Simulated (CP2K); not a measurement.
# C3H7AlO2 (SMILES [OH][AlH][CH]1CCO1) at PM6

What is the vertical ionisation energy of C3H7AlO2 at PM6? 

The calculation is run with CP2K 2026.2.

4 further runs of the same task are left out: 3 that didn't finish, 1 set aside as unsound or not needed.

## 1. The system as given

C3H7AlO2: 13 atoms, total charge 0, spin state singlet. As SMILES, `[OH][AlH][CH]1CCO1`. The shape comes from a force field and isn't a relaxed structure. This is one conformer, not always the lowest.

Bond lengths: O1–Al2 1.775 Å, Al2–C3 1.992 Å, C3–C4 1.532 Å, C4–C5 1.517 Å, C3–O6 1.412 Å, C5–O6 1.409 Å, O1–H7 0.986 Å, Al2–H8 1.585 Å, C3–H9 1.166 Å, C4–H10 1.036 Å, C4–H11 1.145 Å, C5–H12 1.089 Å, C5–H13 1.105 Å. Some angles: O1–Al2–C3 119.9°, Al2–C3–C4 118.6°, Al2–C3–O6 113.2°, C4–C3–O6 93.6°, C3–C4–C5 81.8°, C4–C5–O6 94.3°, C3–O6–C5 90.0°, O1–Al2–H8 120.8°, C3–Al2–H8 119.3°, Al2–O1–H7 106.9°.

## 2. Energy and gradient at PM6

Contents of calc.inp:

```
&GLOBAL
    PROJECT_NAME calc
    RUN_TYPE ENERGY_FORCE
    PRINT_LEVEL MEDIUM
&END GLOBAL
&FORCE_EVAL
    METHOD Quickstep
    &DFT
        # Quickstep
        &QS
            METHOD PM6
            EPS_DEFAULT 1.0E-10
            &SE
                &COULOMB
                    CUTOFF [angstrom] 50
                    RC_RANGE [angstrom] 0
                &END COULOMB
                &EXCHANGE
                    CUTOFF [angstrom] 50
                    RC_RANGE [angstrom] 0
                &END EXCHANGE
            &END SE
        &END QS
        # cluster boundary conditions
        &POISSON
            PERIODIC NONE
            POISSON_SOLVER ANALYTIC
        &END POISSON
        &SCF
            SCF_GUESS ATOMIC
            EPS_SCF 1.0E-07
            MAX_SCF 80
            ADDED_MOS 8
            &DIAGONALIZATION
                ALGORITHM STANDARD
            &END DIAGONALIZATION
            &MIXING
                METHOD DIRECT_P_MIXING
                ALPHA 0.4
            &END MIXING
        &END SCF
        # extra output
        &PRINT
            &MOMENTS
                PERIODIC F
                REFERENCE COM
                MAX_MOMENT 1
            &END MOMENTS
            &MO ON
                ENERGIES T
                OCCUPATION_NUMBERS T
                NDIGITS 6
                &EACH
                    QS_SCF 0
                &END EACH
                ADD_LAST NUMERIC
            &END MO
            &HIRSHFELD OFF
            &END HIRSHFELD
        &END PRINT
    &END DFT
    # structure
    &SUBSYS
        # box in angstrom
        &CELL
            ABC 20.3 21.6 18.7
            PERIODIC NONE
        &END CELL
        &COORD
            UNIT bohr
            O     -4.4633441    -2.6335223    -0.5907284
            Al    -1.5195288    -3.1985504     0.9155723
            C      1.0166727    -0.4289678     1.1750317
            C      1.7933501     0.9713192    -1.2358809
            C      0.5408396     3.1609449     0.1256668
            O      0.0557469     1.7687837     2.3434494
            H     -4.2055855    -2.9241622    -2.4133692
            H     -0.8375266    -5.9157876     1.9768425
            H      2.8321325    -1.0134601     2.2778759
            H      3.7163354     1.1646382    -1.5440952
            H      0.4775338     0.3590480    -2.8398804
            H     -1.2147160     3.8803636    -0.6717976
            H      1.8470183     4.7435905     0.5092812
        &END COORD
        &TOPOLOGY
            &CENTER_COORDINATES
            &END CENTER_COORDINATES
        &END TOPOLOGY
    &END SUBSYS
    # extra output
    &PRINT
        &FORCES ON
        &END FORCES
    &END PRINT
&END FORCE_EVAL
```

Started as:

```
$ OMP_NUM_THREADS=1 cp2k.psmp -i calc.inp > calc.out 2>&1
```

The program printed (excerpt; [...] marks lines left out):

```text
CP2K| version string:                                       CP2K version 2026.2
[...]
 GLOBAL| Method name                                                        CP2K
[...]
 GLOBAL| Run type                                                   ENERGY_FORCE
[...]
                             - Atoms:                                         13
[...]
                             - Spherical basis functions:                     36
[...]
 Number of electrons:                                                         34
[...]
     1 P_Mix/Diag. 0.40E+00    0.0     0.77779484       -31.4607934254 -3.15E+01
[...]
    20 DIIS/Diag.  0.26E-07    0.0     0.00000005       -40.2587445667 -4.26E-14
  *** SCF run converged in    20 steps ***
  Core-core repulsion energy [eV]:                           2755.52464248442993
  Core Hamiltonian energy [eV]:                             -1815.19998312586404
  Two-electron integral energy [eV]:                        -4071.64162269152848
  Electronic energy [eV]:                                   -3851.02079447162851
  Total energy [eV]:                                        -1095.49615198719835
  Atomic reference energy [eV]:                              1093.30933255193600
  Heat of formation [kcal/mol]:                               -50.42925818209167
[...]
 SE_DIPOLE| Moment [Debye]         -2.24900723       1.24484821       2.54800334
 SE_DIPOLE| Derivative [a.u.]       0.00000000       0.00000000       0.00000000
 ENERGY| Total FORCE_EVAL ( QS ) energy [hartree]            -40.258744566687966
 FORCES| Atomic forces [hartree/bohr]
 FORCES|   Atom     x               y               z               |f|
 FORCES|      1  1.77739103E-02 -5.42825758E-03  2.59753014E-03   1.87649949E-02
 FORCES|      2  8.79659757E-03  1.09432864E-02  6.03913173E-03   1.52841996E-02
 FORCES|      3  4.04474895E-02 -6.23988135E-02  1.36082321E-02   7.55962652E-02
 FORCES|      4 -5.58155333E-02 -2.38638897E-02 -1.83303248E-02   6.34102499E-02
 FORCES|      5  7.62927109E-03  5.98045693E-02 -2.68183913E-02   6.59849862E-02
 FORCES|      6 -2.68587965E-02  1.65312135E-04  4.90704021E-02   5.59403847E-02
 FORCES|      7 -7.03644736E-03  2.55523705E-03 -1.79744444E-03   7.69880733E-03
 FORCES|      8 -4.34578523E-03  1.12747881E-02 -3.85446045E-03   1.26831999E-02
 FORCES|      9 -2.43012429E-02 -7.80051246E-04 -7.61304676E-03   2.54777819E-02
 FORCES|     10  2.49799646E-02 -2.63697671E-03 -1.47446395E-02   2.91265630E-02
 FORCES|     11  2.68649982E-02  6.11313697E-03  8.24360436E-04   2.75640734E-02
 FORCES|     12 -5.36526260E-03  2.12196902E-03 -2.38926715E-03   6.24478925E-03
 FORCES|     13 -2.76916346E-03  2.12968982E-03  3.40791787E-03   4.88034315E-03
[...]
```

Wall time 0.3 s (1 thread of Arm Neoverse V1, shared host).

## 3. The doublet cation, same level

Contents of calc.inp:

```
&global
   project calc
   run_type ENERGY_FORCE
   print_level MEDIUM
&end global

&force_eval
   method QS
   &dft
      charge 1
      multiplicity 2
      lsd T
      &qs
         method PM6
         eps_default 1.0E-10
         &se
            &coulomb
               cutoff [angstrom] 50
               rc_range [angstrom] 0
            &end coulomb
            &exchange
               cutoff [angstrom] 50
               rc_range [angstrom] 0
            &end exchange
         &end se
      &end qs
      # no periodic images
      &poisson
         periodic NONE
         poisson_solver ANALYTIC
      &end poisson
      # SCF settings
      &scf
         scf_guess ATOMIC
         eps_scf 1.0E-07
         max_scf 40
         &ot ON
            minimizer DIIS
            preconditioner FULL_SINGLE_INVERSE
         &end ot
         &outer_scf
            eps_scf 1.0E-07
            max_scf 8
         &end outer_scf
      &end scf
      &print
         &moments
            periodic F
            reference COM
            max_moment 1
         &end moments
         &mo_cubes
            nlumo 5
            nhomo -1
            write_cube F
         &end mo_cubes
         &hirshfeld OFF
         &end hirshfeld
      &end print
   &end dft
   # structure
   &subsys
      # vacuum box
      &cell
         abc [angstrom] 20.3 21.6 18.7
         periodic NONE
      &end cell
      &coord
         UNIT bohr
         O     -4.4633441    -2.6335223    -0.5907284
         Al    -1.5195288    -3.1985504     0.9155723
         C      1.0166727    -0.4289678     1.1750317
         C      1.7933501     0.9713192    -1.2358809
         C      0.5408396     3.1609449     0.1256668
         O      0.0557469     1.7687837     2.3434494
         H     -4.2055855    -2.9241622    -2.4133692
         H     -0.8375266    -5.9157876     1.9768425
         H      2.8321325    -1.0134601     2.2778759
         H      3.7163354     1.1646382    -1.5440952
         H      0.4775338     0.3590480    -2.8398804
         H     -1.2147160     3.8803636    -0.6717976
         H      1.8470183     4.7435905     0.5092812
      &end coord
      &topology
         &center_coordinates
         &end center_coordinates
      &end topology
   &end subsys
   # extra output
   &print
      &forces ON
      &end forces
   &end print
&end force_eval
```

Started as:

```
$ OMP_NUM_THREADS=1 cp2k.psmp -i calc.inp -o calc.out
```

The program printed (excerpt; [...] marks lines left out):

```text
CP2K| version string:                                       CP2K version 2026.2
[...]
 GLOBAL| Method name                                                        CP2K
[...]
 GLOBAL| Run type                                                   ENERGY_FORCE
[...]
                             - Atoms:                                         13
[...]
                             - Spherical basis functions:                     36
[...]
 Number of electrons:                                                         17
[...]
     1 OT DIIS     0.80E-01    0.0     0.12271446       -31.8729954362 -3.19E+01
[...]
    39 OT DIIS     0.80E-01    0.0     0.00000008       -39.9482569223 -5.13E-12
  *** SCF run converged in    39 steps ***
  Core-core repulsion energy [eV]:                           2755.52464248442993
  Core Hamiltonian energy [eV]:                             -1774.73954849409165
  Two-electron integral energy [eV]:                        -4135.66489500707394
  Electronic energy [eV]:                                   -3842.57199599762816
  Total energy [eV]:                                        -1087.04735351319846
  Atomic reference energy [eV]:                              1093.30933255193600
  Heat of formation [kcal/mol]:                               144.40467858631354
[...]
 SE_DIPOLE| Moment [Debye]         -4.25085923      -1.75965908       0.40001505
 SE_DIPOLE| Derivative [a.u.]       0.00000000       0.00000000       0.00000000
 *** WARNING in qs_scf_post_se.F:140 :: Printing of MO cube files not ***
 *** implemented for Semi-Empirical method.                           ***
 ENERGY| Total FORCE_EVAL ( QS ) energy [hartree]            -39.948256922307451
[...]
```

Run time: 1.6 s. Hardware: 1 thread of Arm Neoverse V1, shared host.

## 4. Outcome

Level: PM6.

| quantity | value |
| --- | --- |
| singlet C3H7AlO2: total energy | -40.25874 Eh |
| singlet C3H7AlO2: dipole moment | 3.62 D |
| singlet C3H7AlO2: HOMO energy | -8.98 eV |
| singlet C3H7AlO2: LUMO energy | 0.91 eV |
| singlet C3H7AlO2: HOMO–LUMO gap | 9.89 eV |
| singlet C3H7AlO2: heat of formation at this unrelaxed shape | -50.4 kcal/mol |
| singlet C3H7AlO2: largest force on an atom | 3.887 eV/Å |
| doublet cation: total energy | -39.94826 Eh |
| doublet cation: heat of formation at this unrelaxed shape | 144.4 kcal/mol |
| doublet cation: largest force on an atom | 3.389 eV/Å |
| vertical ionisation energy (to the doublet cation) | 8.449 eV |

What this shows: Removing an electron at fixed nuclei costs 8.45 eV (815 kJ/mol). The largest force (singlet C3H7AlO2) is 3.89 eV/Å: the shape isn't a stationary point for this species at this level.
